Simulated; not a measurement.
# RuS2: one candidate structure, part 2 of 3

Where does RuS2 go from the start given, CaC2 type (I4/mmm, No. 139)?

DFT PBE, scalar-relativistic, plane waves, PAW.

## Step 3: Coarse relaxation

input.yaml reads:

```yaml
crystal:
  lattice:
    - [-1.911856695, 1.911856695, 3.1356415717]
    - [1.911856695, -1.911856695, 3.1356415717]
    - [1.911856695, 1.911856695, -3.1356415717]
  atoms:
    - { symbol: Ru, position: [0.0, 0.0, 0.0] }
    - { symbol: S, position: [0.593, 0.593, 0.0] }
    - { symbol: S, position: [0.407, 0.407, 0.0] }
basis:
  ecutwfc: 420
kpoints:
  mp_grid: { grid: [6, 6, 6] }
hamiltonian:
  xc: pbe
scf:
  occupations: { method: gaussian, width: 0.1 }
  lower_state_search: "off"
output:
  forces: true
  stress: true
  eigenvalues: true
relax:
  adjacent_minimum: "off"
  f_tol: 0.04
  max_steps: 70
  cell: { stress_tol: 0.4 }
```

Run with:

```
$ dft run input.yaml --threads 1 --pin off --max-ram 2560MiB --backend cpu --events-out ev --progress --plain --runs-dir out
```

What it wrote:

```text
Warning: RAYON_NUM_THREADS=1 ignored (pool sized by the plan → 1); use --threads N
Engine: dft, aarch64-unknown-linux-gnu
Pseudopotentials: kind: paw
Pseudopotential: Ru, paw, valence charge 16, recommended cutoff 420 eV (normal), Ru.paw
Pseudopotential: S, paw, valence charge 6, recommended cutoff 420 eV (normal), S.paw
Functional definition: PBE
  parameter kappa = 0.804
  parameter beta = 0.06672455060314922
  exchange = pbe_x(kappa = kappa, mu = beta*pi^2/3)
  correlation = pbe_c(beta = beta)
Crystal: 3 atoms, lattice volume = 45.846 Å³
Basis set: ecut = 420 eV, 895 PW (Γ), exchange–correlation on 60×60×60 points (8 copies of the dense FFT grid, shifted against one another)
Bands: 18, of which v1, the nominal top of the filled ones, is band 14 counted from 1 (13 counted from 0)
Symmetry: 16 space group operations
Space group: I4/mmm (ITA 139), of the structure as read, at distance tolerance 3.6e-5 Å
k-points: 30 of 216
Non-local potential: Ru, projectors of the file, l = 0: 3, l = 1: 2, l = 2: 2, l = 3: 1
Non-local potential: S, projectors of the file, l = 0: 2, l = 1: 2, l = 2: 2
PAW form: soft (Blöchl's): semilocal exchange-correlation on the pseudo side does not see the compensation charge
PAW one-centre angular grid: Ru, 590 points (default); XC on 64 Gauss nodes
PAW one-centre angular grid: S, 110 points (default); XC on 64 Gauss nodes
Initial density: superposition of atomic densities (neutral atoms: chi_scale 0, normalization atom), corrected by the library's trained network
Initial wavefunctions: pseudopotential atomic-orbital guess
Functional: x = pbe(κ = 0.804, μ = 0.2195149727645171), c = pbe(β = 0.06672455060314922)
SCF iter   1: F=—  HF=-7644.475833 eV  |F-HF|=—  |Δ(HF+E_count)|=         —  Δρ=3.98e-2  dr2=7.84e-1  ethr=1.77e-3  ⟨swp⟩=6.4  Hψ=3399  notcnv=0
preconditioner: auto → Kerker (q_TF=auto, 2.513 Å⁻¹)  [metal: Δε(μ)=0.005 eV  Ē_g=9.210 eV  σ=0.100 eV  W_gap=0.03  n_scr=14 (ndim 8)  ℏωp=24.5 eV  f_vac=0.000  D(μ)=3.19/eV (n_scr^D=34)]
SCF iter   2: F=—  HF=-7644.448751 eV  |F-HF|=—  |Δ(HF+E_count)|=   2.71e-2  Δρ=2.21e-2  dr2=2.31e-1  ethr=1.77e-3  ⟨swp⟩=1.1  Hψ=782  notcnv=0
SCF iter   3: F=—  HF=-7644.424365 eV  |F-HF|=—  |Δ(HF+E_count)|=   2.44e-2  Δρ=2.64e-3  dr2=2.28e-3  ethr=8.23e-4  ⟨swp⟩=2.1  Hψ=685  notcnv=0
SCF iter   4: F=—  HF=-7644.424416 eV  |F-HF|=—  |Δ(HF+E_count)|=   5.09e-5  Δρ=1.04e-3  dr2=5.49e-4  ethr=8.13e-6  ⟨swp⟩=2.2  Hψ=1131  notcnv=0
SCF iter   5: F=—  HF=-7644.424402 eV  |F-HF|=—  |Δ(HF+E_count)|=   1.43e-5  Δρ=4.76e-4  dr2=8.07e-5  ethr=1.96e-6  ⟨swp⟩=2.0  Hψ=805  notcnv=0
SCF iter   6: F=—  HF=-7644.424404 eV  |F-HF|=—  |Δ(HF+E_count)|=   2.41e-6  Δρ=1.11e-4  dr2=6.01e-6  ethr=2.88e-7  ⟨swp⟩=1.0  Hψ=540  notcnv=0
SCF iter   7: F=—  HF=-7644.424405 eV  |F-HF|=—  |Δ(HF+E_count)|=   1.00e-6  Δρ=4.44e-5  dr2=5.11e-7  ethr=2.15e-8  ⟨swp⟩=2.6  Hψ=823  notcnv=0
SCF iter   8: F=-7644.424405 eV  HF=-7644.424405 eV  |F-HF|=5.14e-10  |Δ(HF+E_count)|=   4.92e-8  Δρ=5.41e-6  dr2=9.44e-9  ethr=3.57e-10  ⟨swp⟩=5.0  Hψ=2020  notcnv=0
SCF 1 converged in 8 iterations: F = -7644.424405 eV  dr2 = 9.44e-9
relax step   1: F+E_penalty+E_count = -7644.42440496 eV  Δ(F+E_penalty+E_count) = +0.000e0 eV  max|allowed force component| = 1.643e2 eV/Å  Δτ_max = 0.0000 Å  P = +216.025 GPa  Ω = 45.846 Å³  (8 SCF iters, dr2 threshold 1.00e-7 eV, accepted)
[... from here on, the SCF cycles and remarks between the steps are left out ...]
relax step   2: F+E_penalty+E_count = -7675.64759947 eV  Δ(F+E_penalty+E_count) = -3.122e1 eV  max|allowed force component| = 2.322e1 eV/Å  Δτ_max = 0.1967 Å  P = +39.521 GPa  Ω = 46.617 Å³  energy of the carried Pulay correction = -3.114e-4 eV  (7 SCF iters, dr2 threshold 3.00e-7 eV, accepted)
relax step   3: F+E_penalty+E_count = -7677.41240378 eV  Δ(F+E_penalty+E_count) = -1.765e0 eV  max|allowed force component| = 1.519e1 eV/Å  Δτ_max = 0.0227 Å  P = +27.455 GPa  Ω = 45.964 Å³  energy of the carried Pulay correction = -4.804e-5 eV  (6 SCF iters, dr2 threshold 3.00e-7 eV, accepted)
relax step   4: F+E_penalty+E_count = -7679.46446080 eV  Δ(F+E_penalty+E_count) = -2.052e0 eV  max|allowed force component| = 6.091e0 eV/Å  Δτ_max = 0.0433 Å  P = +12.050 GPa  Ω = 45.213 Å³  energy of the carried Pulay correction = +2.592e-4 eV  (6 SCF iters, dr2 threshold 3.00e-7 eV, accepted)
relax step   5: F+E_penalty+E_count = -7680.39996434 eV  Δ(F+E_penalty+E_count) = -9.355e-1 eV  max|allowed force component| = 2.556e0 eV/Å  Δτ_max = 0.0297 Å  P = +8.596 GPa  Ω = 43.657 Å³  energy of the carried Pulay correction = +9.123e-4 eV  (6 SCF iters, dr2 threshold 3.00e-7 eV, accepted)
relax step   6: F+E_penalty+E_count = -7680.83658590 eV  Δ(F+E_penalty+E_count) = -4.366e-1 eV  max|allowed force component| = 1.002e0 eV/Å  Δτ_max = 0.0174 Å  P = +5.987 GPa  Ω = 43.369 Å³  energy of the carried Pulay correction = +1.036e-3 eV  (6 SCF iters, dr2 threshold 3.00e-7 eV, accepted)
relax step   7: F+E_penalty+E_count = -7681.04310621 eV  Δ(F+E_penalty+E_count) = -2.065e-1 eV  max|allowed force component| = 3.690e-1 eV/Å  Δτ_max = 0.0080 Å  P = +3.455 GPa  Ω = 43.591 Å³  energy of the carried Pulay correction = +9.403e-4 eV  (6 SCF iters, dr2 threshold 3.00e-7 eV, accepted)
relax step   8: F+E_penalty+E_count = -7681.13469894 eV  Δ(F+E_penalty+E_count) = -9.159e-2 eV  max|allowed force component| = 1.953e-2 eV/Å  Δτ_max = 0.0140 Å  P = -0.030 GPa  Ω = 44.255 Å³  energy of the carried Pulay correction = +6.586e-4 eV  (6 SCF iters, dr2 threshold 3.00e-7 eV, accepted)
relax step   9: F+E_penalty+E_count = -7681.14723661 eV  Δ(F+E_penalty+E_count) = -1.254e-2 eV  max|allowed force component| = 6.603e-2 eV/Å  Δτ_max = 0.0160 Å  P = +3.214 GPa  Ω = 43.062 Å³  energy of the carried Pulay correction = +1.168e-3 eV  (6 SCF iters, dr2 threshold 3.00e-7 eV, accepted)
relax step  10: F+E_penalty+E_count = -7681.16367930 eV  Δ(F+E_penalty+E_count) = -1.644e-2 eV  max|allowed force component| = 5.247e-2 eV/Å  Δτ_max = 0.0003 Å  P = -1.242 GPa  Ω = 44.332 Å³  energy of the carried Pulay correction = +6.261e-4 eV  (6 SCF iters, dr2 threshold 3.00e-7 eV, accepted)
relax step  11: F+E_penalty+E_count = -7681.16490688 eV  Δ(F+E_penalty+E_count) = -1.228e-3 eV  max|allowed force component| = 3.304e-5 eV/Å  Δτ_max = 0.0008 Å  P = +0.338 GPa  Ω = 43.941 Å³  energy of the carried Pulay correction = +7.913e-4 eV  (6 SCF iters, dr2 threshold 3.00e-7 eV, accepted)
relax step  12: F+E_penalty+E_count = -7681.16500381 eV  Δ(F+E_penalty+E_count) = -9.694e-5 eV  max|allowed force component| = 1.413e-3 eV/Å  Δτ_max = 0.0023 Å  P = -0.020 GPa  Ω = 44.044 Å³  energy of the carried Pulay correction = +7.476e-4 eV  (6 SCF iters, dr2 threshold 3.00e-7 eV, accepted)
relax step  13: F+E_penalty+E_count = -7681.35611082 eV  Δ(F+E_penalty+E_count) = -1.911e-1 eV  max|allowed force component| = 5.587e-2 eV/Å  Δτ_max = 0.0000 Å  P = +4.581 GPa  Ω = 44.044 Å³  stress off target by 1.31e1 GPa  SCF on the basis re-selected at this cell (its energy is not comparable with the rows above)  (7 SCF iters)
relax step  14: F+E_penalty+E_count = -7681.48157885 eV  Δ(F+E_penalty+E_count) = -1.255e-1 eV  max|allowed force component| = 5.820e-2 eV/Å  Δτ_max = 0.0146 Å  P = +3.816 GPa  Ω = 44.623 Å³  energy of the carried Pulay correction = -1.022e-4 eV  (6 SCF iters, dr2 threshold 3.00e-7 eV, accepted)
relax step  15: F+E_penalty+E_count = -7681.62122373 eV  Δ(F+E_penalty+E_count) = -1.396e-1 eV  max|allowed force component| = 2.024e-1 eV/Å  Δτ_max = 0.0054 Å  P = +3.388 GPa  Ω = 44.953 Å³  energy of the carried Pulay correction = -1.545e-4 eV  (6 SCF iters, dr2 threshold 3.00e-7 eV, accepted)
relax step  16: F+E_penalty+E_count = -7681.78561760 eV  Δ(F+E_penalty+E_count) = -1.644e-1 eV  max|allowed force component| = 3.864e-1 eV/Å  Δτ_max = 0.0015 Å  P = +3.614 GPa  Ω = 44.926 Å³  energy of the carried Pulay correction = -1.369e-4 eV  (6 SCF iters, dr2 threshold 3.00e-7 eV, accepted)
relax step  17: F+E_penalty+E_count = -7681.97899101 eV  Δ(F+E_penalty+E_count) = -1.934e-1 eV  max|allowed force component| = 2.986e-1 eV/Å  Δτ_max = 0.0094 Å  P = +4.442 GPa  Ω = 44.509 Å³  energy of the carried Pulay correction = -4.287e-5 eV  (6 SCF iters, dr2 threshold 3.00e-7 eV, accepted)
relax step  18: F+E_penalty+E_count = -7682.15487994 eV  Δ(F+E_penalty+E_count) = -1.759e-1 eV  max|allowed force component| = 1.074e-1 eV/Å  Δτ_max = 0.0186 Å  P = +3.084 GPa  Ω = 44.288 Å³  energy of the carried Pulay correction = +1.313e-5 eV  (6 SCF iters, dr2 threshold 3.00e-7 eV, accepted)
relax step  19: F+E_penalty+E_count = -7682.28060926 eV  Δ(F+E_penalty+E_count) = -1.257e-1 eV  max|allowed force component| = 1.092e-1 eV/Å  Δτ_max = 0.0135 Å  P = +4.444 GPa  Ω = 44.226 Å³  energy of the carried Pulay correction = +3.785e-5 eV  (6 SCF iters, dr2 threshold 3.00e-7 eV, accepted)
relax step  20: F+E_penalty+E_count = -7682.34419714 eV  Δ(F+E_penalty+E_count) = -6.359e-2 eV  max|allowed force component| = 2.962e-1 eV/Å  Δτ_max = 0.0013 Å  P = +0.312 GPa  Ω = 45.112 Å³  energy of the carried Pulay correction = -1.232e-4 eV  (6 SCF iters, dr2 threshold 3.00e-7 eV, accepted)
relax step  21: F+E_penalty+E_count = -7682.36454097 eV  Δ(F+E_penalty+E_count) = -2.034e-2 eV  max|allowed force component| = 1.915e-3 eV/Å  Δτ_max = 0.0248 Å  P = -0.640 GPa  Ω = 46.007 Å³  energy of the carried Pulay correction = -2.839e-4 eV  (6 SCF iters, dr2 threshold 3.00e-7 eV, accepted)
relax step  22: F+E_penalty+E_count = -7682.36528468 eV  Δ(F+E_penalty+E_count) = -7.437e-4 eV  max|allowed force component| = 1.766e-3 eV/Å  Δτ_max = 0.0035 Å  P = +0.097 GPa  Ω = 45.727 Å³  energy of the carried Pulay correction = -2.327e-4 eV  (6 SCF iters, dr2 threshold 3.00e-7 eV, accepted)
relax step  23: F+E_penalty+E_count = -7682.48584163 eV  Δ(F+E_penalty+E_count) = -1.206e-1 eV  max|allowed force component| = 5.986e-3 eV/Å  Δτ_max = 0.0000 Å  P = +3.259 GPa  Ω = 45.727 Å³  stress off target by 8.87e0 GPa  SCF on the basis re-selected at this cell (its energy is not comparable with the rows above)  (7 SCF iters)
relax step  24: F+E_penalty+E_count = -7682.54654937 eV  Δ(F+E_penalty+E_count) = -6.071e-2 eV  max|allowed force component| = 5.708e-3 eV/Å  Δτ_max = 0.0169 Å  P = +2.077 GPa  Ω = 46.853 Å³  energy of the carried Pulay correction = -2.045e-4 eV  (6 SCF iters, dr2 threshold 3.00e-7 eV, accepted)
relax step  25: F+E_penalty+E_count = -7682.58594586 eV  Δ(F+E_penalty+E_count) = -3.940e-2 eV  max|allowed force component| = 2.932e-2 eV/Å  Δτ_max = 0.0187 Å  P = +1.335 GPa  Ω = 48.028 Å³  energy of the carried Pulay correction = -5.008e-4 eV  (6 SCF iters, dr2 threshold 3.00e-7 eV, accepted)
relax step  26: F+E_penalty+E_count = -7682.61122888 eV  Δ(F+E_penalty+E_count) = -2.528e-2 eV  max|allowed force component| = 2.374e-2 eV/Å  Δτ_max = 0.0165 Å  P = +0.686 GPa  Ω = 49.153 Å³  energy of the carried Pulay correction = -8.793e-4 eV  (6 SCF iters, dr2 threshold 3.00e-7 eV, accepted)
relax step  27: F+E_penalty+E_count = -7682.62751093 eV  Δ(F+E_penalty+E_count) = -1.628e-2 eV  max|allowed force component| = 1.423e-2 eV/Å  Δτ_max = 0.0148 Å  P = +0.416 GPa  Ω = 50.097 Å³  energy of the carried Pulay correction = -1.248e-3 eV  (6 SCF iters, dr2 threshold 3.00e-7 eV, accepted)
relax step  28: F+E_penalty+E_count = -7682.63506231 eV  Δ(F+E_penalty+E_count) = -7.551e-3 eV  max|allowed force component| = 7.773e-3 eV/Å  Δτ_max = 0.0143 Å  P = +0.232 GPa  Ω = 51.014 Å³  energy of the carried Pulay correction = -1.594e-3 eV  (6 SCF iters, dr2 threshold 3.00e-7 eV, accepted)
relax step  29: F+E_penalty+E_count = -7682.63503379 eV  Δ(F+E_penalty+E_count) = +2.852e-5 eV  max|allowed force component| = 4.660e-2 eV/Å  Δτ_max = 0.0103 Å  P = -0.046 GPa  Ω = 51.714 Å³  energy of the carried Pulay correction = -1.867e-3 eV  (7 SCF iters, accepted)
relax step  30: F+E_penalty+E_count = -7682.63548685 eV  Δ(F+E_penalty+E_count) = -4.531e-4 eV  max|allowed force component| = 1.741e-3 eV/Å  Δτ_max = 0.0038 Å  P = -0.005 GPa  Ω = 51.484 Å³  energy of the carried Pulay correction = -1.775e-3 eV  (5 SCF iters, dr2 threshold 1.36e-7 eV, accepted)
relax step  31: F+E_penalty+E_count = -7682.64732113 eV  Δ(F+E_penalty+E_count) = -1.183e-2 eV  max|allowed force component| = 3.641e-3 eV/Å  Δτ_max = 0.0000 Å  P = +0.377 GPa  Ω = 51.484 Å³  stress off target by 1.03e0 GPa  SCF on the basis re-selected at this cell (its energy is not comparable with the rows above)  (6 SCF iters)
relax step  32: F+E_penalty+E_count = -7682.65383446 eV  Δ(F+E_penalty+E_count) = -6.513e-3 eV  max|allowed force component| = 5.958e-3 eV/Å  Δτ_max = 0.0167 Å  P = +0.292 GPa  Ω = 52.657 Å³  energy of the carried Pulay correction = -1.870e-4 eV  (5 SCF iters, dr2 threshold 3.00e-7 eV, accepted)
relax step  33: F+E_penalty+E_count = -7682.65732911 eV  Δ(F+E_penalty+E_count) = -3.495e-3 eV  max|allowed force component| = 1.378e-2 eV/Å  Δτ_max = 0.0172 Å  P = +0.233 GPa  Ω = 53.911 Å³  energy of the carried Pulay correction = -4.588e-4 eV  (5 SCF iters, dr2 threshold 3.00e-7 eV, accepted)
relax step  34: F+E_penalty+E_count = -7682.65825670 eV  Δ(F+E_penalty+E_count) = -9.276e-4 eV  max|allowed force component| = 4.409e-3 eV/Å  Δτ_max = 0.0073 Å  P = +0.070 GPa  Ω = 54.533 Å³  energy of the carried Pulay correction = -6.254e-4 eV  (5 SCF iters, dr2 threshold 3.00e-7 eV, accepted)
relax step  35: F+E_penalty+E_count = -7682.65873591 eV  Δ(F+E_penalty+E_count) = -4.792e-4 eV  max|allowed force component| = 2.133e-2 eV/Å  Δτ_max = 0.0160 Å  P = +0.144 GPa  Ω = 55.736 Å³  energy of the carried Pulay correction = -1.017e-3 eV  (7 SCF iters, accepted)
relax step  36: F+E_penalty+E_count = -7682.66023998 eV  Δ(F+E_penalty+E_count) = -1.504e-3 eV  max|allowed force component| = 2.115e-2 eV/Å  Δτ_max = 0.0000 Å  P = +0.161 GPa  Ω = 55.736 Å³  stress off target by 2.93e-1 GPa  SCF on the basis re-selected at this cell (its energy is not comparable with the rows above)  (5 SCF iters)
basis re-selected at this cell: Δ(F+E_penalty+E_count) = -1.504e-3 eV, ΔP = +0.017 GPa vs the last step (what re-selecting the basis moved, of the pressure what is left beyond the Pulay correction that the steps carried, after the strain that the cell walked since its last selection, with what the two solves' SCF thresholds leave and, on support functions, any second-order correction that the steps lacked; it is no measure of the basis error at this ecutwfc). The dense FFT grid was sized anew with the basis: this SCF ran on 48×48×48 points, the steps before it on 45×45×45, so part of this shift can come from that change (see relax.cell in the input reference). This SCF's stress stands 2.93e-1 GPa from its target on what of the cell is left free (relax.cell.stress_tol is 4.00e-1 GPa) and its largest allowed force component is 2.11e-2 eV/Å (relax.f_tol is 4.00e-2 eV/Å): within both
SCF converged after 5 iterations
Free energy (F): -7682.660240 eV
Harris-Foulkes:  -7682.660240 eV  (|F-HF|=2.82e-10)
Internal energy: -7682.649168 eV  (E = F + TS)
E sigma→0 (E₀):  -7682.654704 eV
Entropy (-TS):   -0.011072 eV (-3.691 meV/atom)
Fermi energy:    10.307859 eV
--- Per-component energies (eV) ---
  E_band       = -235.627719
  E_kinetic    = 727.425676
  E_local      = -3637.640990  (includes V_loc(G=0)·N_el)
  E_nonlocal   = 402.529238
  E_hartree    = 1458.678484
  E_xc         = -383.917921
  E_vxc        = -413.084063  (∫ρ·V_xc dr)
  E_paw        = -4661.759117  (= ΣΔE_a)
  E_vpaw       = -232.215746  (= ΣTr[D̂ρ^β])
  E_aug_tail   = -0.000169  (compensation charges beyond the density's cutoff)
  E_ewald      = -1587.964368
  E_smearing   = -0.011072  (= −TS)
  E_closure    = -0.000000  (closes the sum)
  Σ components = -7682.660240   (vs F -7682.660240, Δ=0.00e0)
--- Forces (eV/Å), atoms counted from 1 ---
  atom   1  Ru    -0.00000000     0.00000000    -0.00000000
  atom   2  S      0.00000000     0.00000000     0.02114796
  atom   3  S      0.00000000     0.00000000    -0.02114796
  max |Σ_I F_I| component: 6.94e-18 eV/Å
--- Stress (GPa, compression-positive) ---
        0.095088       0.000000       0.000000
        0.000000       0.095088       0.000000
        0.000000       0.000000       0.292794
  P = ⅓ Tr σ = 0.1610 GPa (1.610 kbar)
--- Band table (eV; the first three rows and the last of 30) ---
  k-point 0: bands = ["-63.1580", "-33.0890", "-33.0890", "-33.0734", "-5.6551", "-4.0857", "2.8835", "5.3972", "6.9229", "6.9229", "8.0515", "8.4130", "9.2535", "9.6719", "9.6719", "12.9472", "12.9472", "15.5826"]
  k-point 1: bands = ["-63.1455", "-33.1603", "-33.1540", "-33.0552", "-4.8916", "-3.6550", "3.7326", "5.4298", "5.6544", "6.3552", "6.8305", "8.3174", "8.5451", "9.2891", "10.6071", "11.0027", "12.2036", "16.4903"]
  k-point 2: bands = ["-63.1205", "-33.2888", "-33.2827", "-33.0203", "-3.4202", "-2.3493", "3.7553", "3.8443", "5.1124", "5.4381", "5.8800", "8.1632", "8.1930", "9.7441", "11.0879", "11.3332", "11.4753", "15.7763"]
  k-point 29: bands = ["-63.1580", "-33.0890", "-33.0890", "-33.0733", "-5.6071", "-4.1795", "3.2365", "5.3969", "6.9299", "6.9299", "6.9713", "8.8809", "9.2535", "9.6401", "9.6401", "13.0027", "13.0027", "17.0336"]
--- Relaxed structure (32 steps of the walk, 32 accepted, 4 SCFs on fresh bases) ---
  F+E_penalty+E_count = -7682.66023998 eV   max|allowed force component| = 2.115e-2 eV/Å   (the final SCF, on the basis selected at the relaxed cell)
  cell:  # Å, volume = 55.7365 Å³
    - [-1.441044359894163, 1.441044359894163, 6.710038061065154]
    - [1.441044359894163, -1.441044359894163, 6.710038061065154]
    - [1.441044359894163, 1.441044359894163, -6.710038061065154]
  atoms:
    - { symbol: Ru, position: [-2.3051150196729318e-20, -2.305115019672935e-20, -1.7996495102666866e-34] }
    - { symbol: S, position: [0.6091033637343922, 0.6091033637343922, 1.1760025213551167e-34] }
    - { symbol: S, position: [0.39089663626560733, 0.39089663626560733, 6.239328558357454e-35] }
```

Run time: 74 s. Hardware: 1 thread of Arm Neoverse V1, shared host; peak memory 0.4 GiB.

Step by step:

| step | energy from step 1 (eV/cell) | largest force component (eV/Å) | pressure (GPa) | volume (Å³) |
| --- | --- | --- | --- | --- |
| 1 | 0.0000 | 164.3214 | 216.02 | 45.85 |
| 2 | -31.2232 | 23.2206 | 39.52 | 46.62 |
| 3 | -32.9880 | 15.1857 | 27.46 | 45.96 |
| 4 | -35.0401 | 6.0915 | 12.05 | 45.21 |
| 5 | -35.9756 | 2.5561 | 8.60 | 43.66 |
| 6 | -36.4122 | 1.0019 | 5.99 | 43.37 |
| 7 | -36.6187 | 0.3690 | 3.45 | 43.59 |
| 8 | -36.7103 | 0.0195 | -0.03 | 44.25 |
| 9 | -36.7228 | 0.0660 | 3.21 | 43.06 |
| 10 | -36.7393 | 0.0525 | -1.24 | 44.33 |
| 11 | -36.7405 | 0.0000 | 0.34 | 43.94 |
| 12 | -36.7406 | 0.0014 | -0.02 | 44.04 |
| 13 | -36.9317 | 0.0559 | 4.58 | 44.04 |
| 14 | -37.0572 | 0.0582 | 3.82 | 44.62 |
| 15 | -37.1968 | 0.2024 | 3.39 | 44.95 |
| 16 | -37.3612 | 0.3864 | 3.61 | 44.93 |
| 17 | -37.5546 | 0.2986 | 4.44 | 44.51 |
| 18 | -37.7305 | 0.1074 | 3.08 | 44.29 |
| 19 | -37.8562 | 0.1092 | 4.44 | 44.23 |
| 20 | -37.9198 | 0.2962 | 0.31 | 45.11 |
| 21 | -37.9401 | 0.0019 | -0.64 | 46.01 |
| 22 | -37.9409 | 0.0018 | 0.10 | 45.73 |
| 23 | -38.0614 | 0.0060 | 3.26 | 45.73 |
| 24 | -38.1221 | 0.0057 | 2.08 | 46.85 |
| 25 | -38.1615 | 0.0293 | 1.34 | 48.03 |
| 26 | -38.1868 | 0.0237 | 0.69 | 49.15 |
| 27 | -38.2031 | 0.0142 | 0.42 | 50.10 |
| 28 | -38.2107 | 0.0078 | 0.23 | 51.01 |
| 29 | -38.2106 | 0.0466 | -0.05 | 51.71 |
| 30 | -38.2111 | 0.0017 | 0.00 | 51.48 |
| 31 | -38.2229 | 0.0036 | 0.38 | 51.48 |
| 32 | -38.2294 | 0.0060 | 0.29 | 52.66 |
| 33 | -38.2329 | 0.0138 | 0.23 | 53.91 |
| 34 | -38.2339 | 0.0044 | 0.07 | 54.53 |
| 35 | -38.2343 | 0.0213 | 0.14 | 55.74 |
| 36 | -38.2358 | 0.0211 | 0.16 | 55.74 |

Step 1 is the start. Steps 13, 23, 31, 36 each repeat the geometry before them on a plane-wave basis chosen anew, so the energy can jump there without any move.

Lengths and angles in the start's conventional setting:

|  | before | after | change |
| --- | --- | --- | --- |
| a (Å) | 3.824 | 2.882 | -24.6 % |
| b (Å) | 3.824 | 2.882 | -24.6 % |
| c (Å) | 6.271 | 13.420 | +114.0 % |
| volume (Å³/atom) | 15.28 | 18.58 | +21.6 % |
| shortest distance (Å) | 1.166 | 2.509 | +115.1 % |
| space group (0.01 Å) | I4/mmm | I4/mmm | same |

The end holds layers, chains or molecules that no bond joins, and this functional has no dispersion term, so the space between them comes out too large.

Forces and stress were held to the start's 16 operations: a distortion of lower symmetry was not tested.

(Part 2 of 3 ends here.)
